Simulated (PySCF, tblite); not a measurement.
# Sc2F6: changes of charge, part 2 of 2

tblite 0.8.0 and PySCF 2.14.0. Atoms count from 0.

## Step 13: Single point (Sc₂F₆+ (doublet)): PBE0-D3(BJ)/ma-def2-SVP in dimethylsulfoxide

Geometry: PBE0-D3(BJ)/def2-SVP.

What the job is given:

```
{"job": {"kind": "sp", "xc": "PBE0", "basis": "ma-def2-SVP", "d3": "d3bj", "grid": 2, "solvent": "dimethylsulfoxide"}, "charge": 1, "multiplicity": 2}
Sc    -0.223214    -1.100603    -1.148817
F     -1.892210    -1.372184    -2.107373
F      1.089077    -2.186197    -1.627002
F     -0.337125    -0.795168     0.833262
Sc     0.233821     1.109924     1.123493
F     -1.079853     2.194738     1.600269
F      1.897836     1.385656     2.086614
F      0.348394     0.803911    -0.859043
```

What it wrote:

```text
final grid: 95704 points
cycle   1  E = -2119.1261536338  dE = -9.583e-04  |g| = 7.094e-02  |ddm| = 2.498e-01
cycle   2  E = -2119.1180913843  dE =  8.062e-03  |g| = 1.646e-01  |ddm| = 1.953e-01
cycle   3  E = -2119.1185287136  dE = -4.373e-04  |g| = 1.581e-01  |ddm| = 2.300e-01
cycle   4  E = -2119.1281175960  dE = -9.589e-03  |g| = 1.605e-02  |ddm| = 1.632e-01
cycle   5  E = -2119.1282130951  dE = -9.550e-05  |g| = 3.703e-03  |ddm| = 1.836e-02
cycle   6  E = -2119.1282193231  dE = -6.228e-06  |g| = 2.231e-03  |ddm| = 4.548e-03
cycle   7  E = -2119.1282225281  dE = -3.205e-06  |g| = 1.816e-03  |ddm| = 3.758e-03
cycle   8  E = -2119.1282241247  dE = -1.597e-06  |g| = 1.468e-03  |ddm| = 2.172e-03
cycle   9  E = -2119.1282260231  dE = -1.898e-06  |g| = 1.069e-03  |ddm| = 3.778e-03
cycle  10  E = -2119.1282269981  dE = -9.750e-07  |g| = 7.417e-04  |ddm| = 2.711e-03
cycle  11  E = -2119.1282274879  dE = -4.899e-07  |g| = 5.132e-04  |ddm| = 1.926e-03
cycle  12  E = -2119.1282278491  dE = -3.612e-07  |g| = 1.906e-04  |ddm| = 2.714e-03
cycle  13  E = -2119.1282278866  dE = -3.750e-08  |g| = 4.485e-05  |ddm| = 1.145e-03
cycle  14  E = -2119.1282278878  dE = -1.169e-09  |g| = 2.537e-05  |ddm| = 8.914e-05
converged SCF energy = -2119.1282278878
```

It took 27 s on 1 thread of Arm Neoverse V2, shared host; peak memory 0.73 GiB.

## Step 14: Single point (Sc2F6): PBE0-D3(BJ)/ma-def2-SVP in water

Geometry: PBE0-D3(BJ)/def2-SVP.

What the job is given:

```
{"job": {"kind": "sp", "xc": "PBE0", "basis": "ma-def2-SVP", "d3": "d3bj", "grid": 2, "solvent": "water"}, "charge": 0, "multiplicity": 1}
Sc    -0.364693    -1.174047    -1.018566
F     -2.006124    -1.344172    -1.757922
F      0.846466    -2.413932    -1.531159
F     -0.348668    -0.715221     0.956388
Sc     0.368611     1.179038     1.006262
F     -0.840196     2.421144     1.519166
F      2.010427     1.345321     1.745605
F      0.351382     0.720649    -0.968789
```

What it wrote:

```text
final grid: 95704 points
cycle   1  E = -2119.5340559997  dE = -8.340e-04  |g| = 7.402e-02  |ddm| = 2.992e-01
cycle   2  E = -2119.5314193461  dE =  2.637e-03  |g| = 1.431e-01  |ddm| = 1.922e-01
cycle   3  E = -2119.5351938892  dE = -3.775e-03  |g| = 6.315e-03  |ddm| = 9.939e-02
cycle   4  E = -2119.5352022202  dE = -8.331e-06  |g| = 9.606e-04  |ddm| = 1.192e-02
cycle   5  E = -2119.5352023053  dE = -8.511e-08  |g| = 7.575e-04  |ddm| = 1.224e-03
cycle   6  E = -2119.5352024041  dE = -9.872e-08  |g| = 1.398e-04  |ddm| = 7.495e-04
cycle   7  E = -2119.5352024074  dE = -3.391e-09  |g| = 1.579e-05  |ddm| = 1.487e-04
converged SCF energy = -2119.5352024074
```

Wall time 9.4 s (1 thread of Arm Neoverse V2, shared host); peak memory 0.73 GiB.

## Step 15: Single point (Sc2F6+ (doublet)): PBE0-D3(BJ)/ma-def2-SVP in water

Geometry: PBE0-D3(BJ)/def2-SVP.

What the job is given:

```
{"job": {"kind": "sp", "xc": "PBE0", "basis": "ma-def2-SVP", "d3": "d3bj", "grid": 2, "solvent": "water"}, "charge": 1, "multiplicity": 2}
Sc    -0.223214    -1.100603    -1.148817
F     -1.892210    -1.372184    -2.107373
F      1.089077    -2.186197    -1.627002
F     -0.337125    -0.795168     0.833262
Sc     0.233821     1.109924     1.123493
F     -1.079853     2.194738     1.600269
F      1.897836     1.385656     2.086614
F      0.348394     0.803911    -0.859043
```

What it wrote:

```text
final grid: 95704 points
cycle   1  E = -2119.1272576282  dE = -9.981e-04  |g| = 7.170e-02  |ddm| = 2.532e-01
cycle   2  E = -2119.1190708789  dE =  8.187e-03  |g| = 1.661e-01  |ddm| = 1.972e-01
cycle   3  E = -2119.1197118026  dE = -6.409e-04  |g| = 1.581e-01  |ddm| = 2.306e-01
cycle   4  E = -2119.1292634059  dE = -9.552e-03  |g| = 1.621e-02  |ddm| = 1.633e-01
cycle   5  E = -2119.1293604386  dE = -9.703e-05  |g| = 3.780e-03  |ddm| = 1.858e-02
cycle   6  E = -2119.1293668354  dE = -6.397e-06  |g| = 2.307e-03  |ddm| = 4.601e-03
cycle   7  E = -2119.1293701335  dE = -3.298e-06  |g| = 1.892e-03  |ddm| = 3.810e-03
cycle   8  E = -2119.1293717808  dE = -1.647e-06  |g| = 1.545e-03  |ddm| = 2.203e-03
cycle   9  E = -2119.1293737375  dE = -1.957e-06  |g| = 1.148e-03  |ddm| = 3.823e-03
cycle  10  E = -2119.1293747550  dE = -1.018e-06  |g| = 8.154e-04  |ddm| = 2.748e-03
cycle  11  E = -2119.1293752749  dE = -5.198e-07  |g| = 5.761e-04  |ddm| = 1.977e-03
cycle  12  E = -2119.1293756715  dE = -3.966e-07  |g| = 1.905e-04  |ddm| = 2.953e-03
cycle  13  E = -2119.1293756998  dE = -2.828e-08  |g| = 4.444e-05  |ddm| = 1.039e-03
cycle  14  E = -2119.1293757007  dE = -9.541e-10  |g| = 2.615e-05  |ddm| = 8.591e-05
converged SCF energy = -2119.1293757007
```

It took 27 s on 1 thread of Arm Neoverse V2, shared host; peak memory 0.73 GiB.

## Step 16: Changes of charge: PBE0-D3(BJ)/ma-def2-SVP

This step combines the energies above: geometries from PBE0-D3(BJ)/def2-SVP, zero-point and thermal terms from GFN2-xTB.

What the job is given:

```
{"job": {"kind": "rx", "dirs": [1], "deep": 3, "geom": {"xc": "PBE0", "basis": "def2-SVP", "d3": "d3bj", "grid": 1}, "level": {"xc": "PBE0", "basis": "ma-def2-SVP", "d3": "d3bj", "solvents": ["dimethylsulfoxide", "water"]}}, "charge": 0, "multiplicity": 1}
Sc    -0.364693    -1.174047    -1.018566
F     -2.006124    -1.344172    -1.757922
F      0.846466    -2.413932    -1.531159
F     -0.348668    -0.715221     0.956388
Sc     0.368611     1.179038     1.006262
F     -0.840196     2.421144     1.519166
F      2.010427     1.345321     1.745605
F      0.351382     0.720649    -0.968789
```

Output (the driver's rows laid out field by field):

```text
ionisation and electron attachment, PBE0-D3(BJ)/ma-def2-SVP // PBE0-D3(BJ)/def2-SVP

row 1
  change                  oxidation
  charge                  1
  multiplicity            2
  vertical_ev             13.5975
  vertical_s2             0.763
  formula                 F6Sc2
  kept                    yes
  pieces                  1
  point_group             C2h
  adiabatic_electronic_ev 13.4117
  adiabatic_ev            13.3701
  free_energy_ev          13.3089
  s2                      0.76
  bonds_moved             0 1 1.808 1.944; 4 6 1.808 1.942; 0 2 1.807 1.769; 4 5 1.808 1.769
  spin_on                 1 F 0.482; 6 F 0.48
  charge_moved            1 F 0.266; 6 F 0.264; 5 F 0.124; 2 F 0.123
  vertical_back_ev        13.0806
  relaxation_parent_ev    0.3312
  relaxation_ion_ev       0.1857
  reorganisation_ev       0.5169
  solution                solvent dimethylsulfoxide, absolute_potential_v 10.9622, solvation_parent_kj -62.09, solvation_ion_kj -288.52; solvent water, absolute_potential_v 10.9403, solvation_parent_kj -62.99, solvation_ion_kj -291.53
```

It took 32 min on 1 thread of Arm Neoverse V2, shared host; peak memory 0.73 GiB.

Energy taken up on oxidation, or given off on reduction (eV; adiabatic with zero-point energy):

| change | product | vertical | adiabatic | free energy | reorganisation | ⟨S²⟩ |
| --- | --- | --- | --- | --- | --- | --- |
| oxidation (multiplicity 2) | F6Sc2 | 13.60 | 13.37 | 13.31 | 0.52 | 0.76 |

On oxidation to multiplicity 2 charge changes most on F1 (+0.27 e), F6 (+0.26 e), F5 (+0.12 e); the spin sits on F1 (0.48), F6 (0.48); the bond Sc0–F1 goes from 1.808 to 1.944 Å; the absolute potential is 10.96 V in dimethylsulfoxide, 10.94 V in water.

## Step 17: What came out

This closing draws on all 2 parts.

| quantity | value |
| --- | --- |
| strongest single infrared mode (GFN2-xTB) | 627 cm⁻¹, 281 km/mol |
| zero-point energy (GFN2-xTB) | 6.9 kcal/mol |
| point group | D2h |
| rotational constants (main isotopes) | 2.13, 0.64, 0.56 GHz |
| ionisation energy (PBE0-D3(BJ)/ma-def2-SVP) | vertical 13.60 eV, adiabatic 13.37 eV |

In words: All 18 modes are real, so the xTB geometry is a minimum. The strongest single mode, at 627 cm⁻¹, is spread over several atoms, Sc4, Sc0, F6, F1 among them. Unscaled tight-binding wavenumbers are off by several per cent, some by more. Its intensities can rank the bands wrongly. Relaxing lowered the energy by 0.348 eV in 11 steps; the close pair that moved most is Sc0–Sc4, from 3.104 to 3.190 Å (PBE0/def2-SVP). At PBE0-D3(BJ)/ma-def2-SVP, relaxation with the zero-point term after oxidation moves the energy taken up from 13.60 eV (vertical) to 13.37 eV (adiabatic, with zero-point energy).
